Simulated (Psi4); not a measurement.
# CH2NSn (SMILES N#[C][SnH2]): USCS-MP2/LANL2DZ (fitted SCF, core potential, Cartesian functions)

Aim: the energy change on altering one bond length of CH2NSn at USCS-MP2/LANL2DZ (fitted SCF, core potential, Cartesian functions), from 2 runs. 

The calculation is run with Psi4 1.11.

8 further runs of the same task are left out: 3 for a known fault of the program, 2 that didn't finish, 3 set aside as unsound or not needed.

## 1. Starting point

The species is CH2NSn (5 atoms), meant as a doublet with charge 0. SMILES: `N#[C][SnH2]`. Geometry: relaxed at PBE0-D4/def2-TZVP (4 decimals).

Bond lengths: N1–C2 1.154 Å, C2–Sn3 2.115 Å, Sn3–H4 1.710 Å, Sn3–H5 1.710 Å. Angles: N1–C2–Sn3 175.8°, C2–Sn3–H4 105.7°, C2–Sn3–H5 105.7°, H4–Sn3–H5 113.6°.

## 2. A single-point energy at USCS-MP2/LANL2DZ (fitted SCF, core potential, Cartesian functions)

The input, ch2nsn.sdf:

```

     RDKit          3D

  5  4  0  0  0  0  0  0  0  0999 V2000
    0.8338   -1.5357    1.6656 N   0  0  0  0  0  1  0  0  0  0  0  0
    0.5060   -0.8515    0.7960 C   0  0  0  0  0  2  0  0  0  0  0  0
    0.0096    0.3311   -0.8863 Sn  0  0  0  0  0  3  0  0  0  0  0  0
   -1.6485    0.0382   -1.1840 H   0  0  0  0  0  0  0  0  0  0  0  0
    0.3490    1.9444   -0.4326 H   0  0  0  0  0  0  0  0  0  0  0  0
  2  1  1  0
  3  2  1  0
  4  3  1  0
  5  3  1  0
M  RAD  3   1   3   2   3   3   2
M  END
$$$$
```

The input, ch2nsn_ase.py:

```python
import numpy as np
from ase.calculators.psi4 import Psi4
from ase.io import read

a = read('ch2nsn.sdf')
calc = Psi4(atoms=a, method='scs-mp2', basis='LANL2DZ', memory='1600MB', num_threads=1, charge=0, multiplicity=2, label='psi4-calc', reference='uhf')
calc.psi4.set_options({'scf_type': 'disk_df', 'num_frozen_docc': 0, 'mp2_type': 'conv'})
a.calc = calc

print(f'energy: {a.get_potential_energy():.6f} eV')
```

On the command line:

```sh
$ python ch2nsn_ase.py
```

psi4-calc.dat, cut to the lines that bear on the results:

```text
[...]
    !!!  WARNING: ECP capability is in beta. Please check occupations closely.  !!!
[...]
  Running in c1 symmetry.
[...]
  Nuclear repulsion =   36.344411324062108
[...]
  Multiplicity = 2
[...]
  Nalpha       = 10
  Nbeta        = 9
[...]
    Number of basis functions: 30
[...]
   @DF-UHF iter   1:   -96.51371103481668   -1.16801e+00   1.25427e-02 ADIIS/DIIS
[...]
   @DF-UHF iter  21:   -96.64046948379685   -1.71951e-12   7.70815e-09 DIIS
[...]
   @S^2 Observed:                7.904979784E-01
[...]
    Orbital Energies [Eh]
    ---------------------
    Alpha Occupied:
       1A    -15.605304     2A    -11.265227     3A     -1.250654
       4A     -0.747297     5A     -0.601617     6A     -0.522091
       7A     -0.507181     8A     -0.494611     9A     -0.472324
      10A     -0.354162
    Alpha Virtual:
      11A      0.083657    12A      0.107311    13A      0.140439
      14A      0.199338    15A      0.207406    16A      0.284366
      17A      0.307374    18A      0.319683    19A      0.480249
      20A      0.529277    21A      0.531131    22A      0.681233
      23A      0.821434    24A      0.829146    25A      0.923538
[...]
  @DF-UHF Final Energy:   -96.64046948379685
   => Energetics <=
    Nuclear Repulsion Energy =             36.3444113240621078
    One-Electron Energy =                -202.8141816339772845
    Two-Electron Energy =                  69.8293008261183417
    Total Energy =                        -96.6404694837968492
  UHF NO Occupations:
  HONO-2 :    8  A 1.9938158
  HONO-1 :    9  A 1.9870754
[...]
 Multipole Moments:
 ------------------------------------------------------------------------------------
     Multipole            Electronic (a.u.)      Nuclear  (a.u.)        Total (a.u.)
 ------------------------------------------------------------------------------------
 L = 1.  Multiply by 2.5417464519 to convert [e a0] to [Debye]
 Dipole X            :        -10.3825494           10.1142406           -0.2683088
 Dipole Y            :         27.0651184          -26.1409332            0.9241851
 Dipole Z            :        -41.1495269           39.5139584           -1.6355685
 Magnitude           :                                                    1.8976808
[...]
	SCS-MP2 Total Energy (a.u.)        :   -96.87531070170397
	SOS-MP2 Total Energy (a.u.)        :   -96.85585590276548
	SCSN-MP2 Total Energy (a.u.)       :   -96.74319082219208
[...]
	SOS-PI-MP2 Total Energy (a.u.)     :   -96.89175363926024
[...]
	MP2 Total Energy (a.u.)            :   -96.87832256308617
[...]
```

The script printed:

```text
energy: -2636.111476 eV
```

It took 2.4 s on 1 thread of AMD EPYC 7B13 (Zen 3), shared host; peak memory 0.21 GiB.

## 3. The distorted shape

The input, ch2nsn.xyz:

```xyz
5
CH2NSn
N      0.799859    -1.697035     1.620229
C      0.472059    -1.012835     0.750629
Sn    -0.024341     0.169765    -0.931671
H     -1.682441    -0.123135    -1.229371
H      0.349000     1.944400    -0.432600
```

The input, run.py:

```python
import psi4

psi4.set_memory('1600 MB')
psi4.set_num_threads(1)
psi4.core.set_output_file('psi4.out', False)

with open('ch2nsn.xyz') as f:
    atoms = ''.join(f.readlines()[2:])
molecule = psi4.geometry('0 2\n' + atoms + 'symmetry c1')

psi4.set_options({
    'basis': 'LANL2DZ',
    'reference': 'uhf',
    'scf_type': 'disk_df',
    'num_frozen_docc': 0,
    'mp2_type': 'conv',
})

energy_value = psi4.energy('scs-mp2', molecule=molecule)
print(f'scs-mp2 energy: {energy_value:.10f} Eh')
```

On the command line:

```sh
$ python run.py
```

psi4.out, cut to the lines that bear on the results:

```text
[...]
  Running in c1 symmetry.
[...]
  Nuclear repulsion =   36.156671687408164
[...]
  Multiplicity = 2
[...]
  Nalpha       = 10
  Nbeta        = 9
[...]
    Number of basis functions: 30
[...]
   @DF-UHF iter   1:   -96.51145330413547   -1.17268e+00   1.23715e-02 ADIIS/DIIS
[...]
   @DF-UHF iter  23:   -96.63344853363512   -4.54747e-13   6.40414e-09 DIIS
[...]
   @S^2 Observed:                7.868790126E-01
[...]
    Orbital Energies [Eh]
    ---------------------
    Alpha Occupied:
       1A    -15.607372     2A    -11.267416     3A     -1.252178
       4A     -0.743052     5A     -0.599255     6A     -0.522533
       7A     -0.501010     8A     -0.495777     9A     -0.466874
      10A     -0.355290
    Alpha Virtual:
      11A      0.080045    12A      0.097748    13A      0.128150
      14A      0.195761    15A      0.208679    16A      0.283315
      17A      0.299985    18A      0.314032    19A      0.480220
      20A      0.527173    21A      0.529727    22A      0.680621
      23A      0.820336    24A      0.828252    25A      0.922017
[...]
  @DF-UHF Final Energy:   -96.63344853363512
   => Energetics <=
    Nuclear Repulsion Energy =             36.1566716874081635
    One-Electron Energy =                -202.4511273699208687
    Two-Electron Energy =                  69.6610071488775873
    Total Energy =                        -96.6334485336351179
  UHF NO Occupations:
  HONO-2 :    8  A 1.9946123
  HONO-1 :    9  A 1.9881683
[...]
 Multipole Moments:
 ------------------------------------------------------------------------------------
     Multipole            Electronic (a.u.)      Nuclear  (a.u.)        Total (a.u.)
 ------------------------------------------------------------------------------------
 L = 1.  Multiply by 2.5417464519 to convert [e a0] to [Debye]
 Dipole X            :        -10.4689381           10.1700768           -0.2988613
 Dipole Y            :         26.6930310          -25.8755215            0.8175095
 Dipole Z            :        -41.2222002           39.5885981           -1.6336021
 Magnitude           :                                                    1.8510255
[...]
	SCS-MP2 Total Energy (a.u.)        :   -96.87045589449572
	SOS-MP2 Total Energy (a.u.)        :   -96.85093368848473
	SCSN-MP2 Total Energy (a.u.)       :   -96.73652578137309
[...]
	SOS-PI-MP2 Total Energy (a.u.)     :   -96.88718121429301
[...]
	MP2 Total Energy (a.u.)            :   -96.87325278070941
[...]
```

On the terminal:

```text
scs-mp2 energy: -96.8704558945 Eh
```

It took 2.4 s on 1 thread of AMD EPYC 7B13 (Zen 3), shared host; peak memory 0.2 GiB.

## 4. Summary of results

At USCS-MP2/LANL2DZ (fitted SCF, core potential, Cartesian functions):

| quantity | value |
| --- | --- |
| first shape: total energy | -96.87531 Eh |
| first shape: HOMO energy (Hartree–Fock orbitals) (highest over α and β) | -9.64 eV |
| first shape: LUMO energy (Hartree–Fock orbitals) (lowest over α and β) | -0.56 eV |
| first shape: correlation energy | -234.8 mEh |
| first shape: ⟨S²⟩ of the reference determinant | 0.790 |
| distorted shape: total energy | -96.87046 Eh |
| distorted shape: HOMO energy (Hartree–Fock orbitals) (highest over α and β) | -9.67 eV |
| distorted shape: LUMO energy (Hartree–Fock orbitals) (lowest over α and β) | -0.68 eV |
| distorted shape: correlation energy | -237.0 mEh |
| distorted shape: ⟨S²⟩ of the reference determinant | 0.787 |
| energy change with the Sn3–H5 bond stretched from 1.710 to 1.881 Å | 0.132 eV |

With the Sn3–H5 bond stretched from 1.710 to 1.881 Å the energy rises by 0.13 eV (12.7 kJ/mol). The first shape isn't relaxed at this level, so the change isn't measured from a minimum.
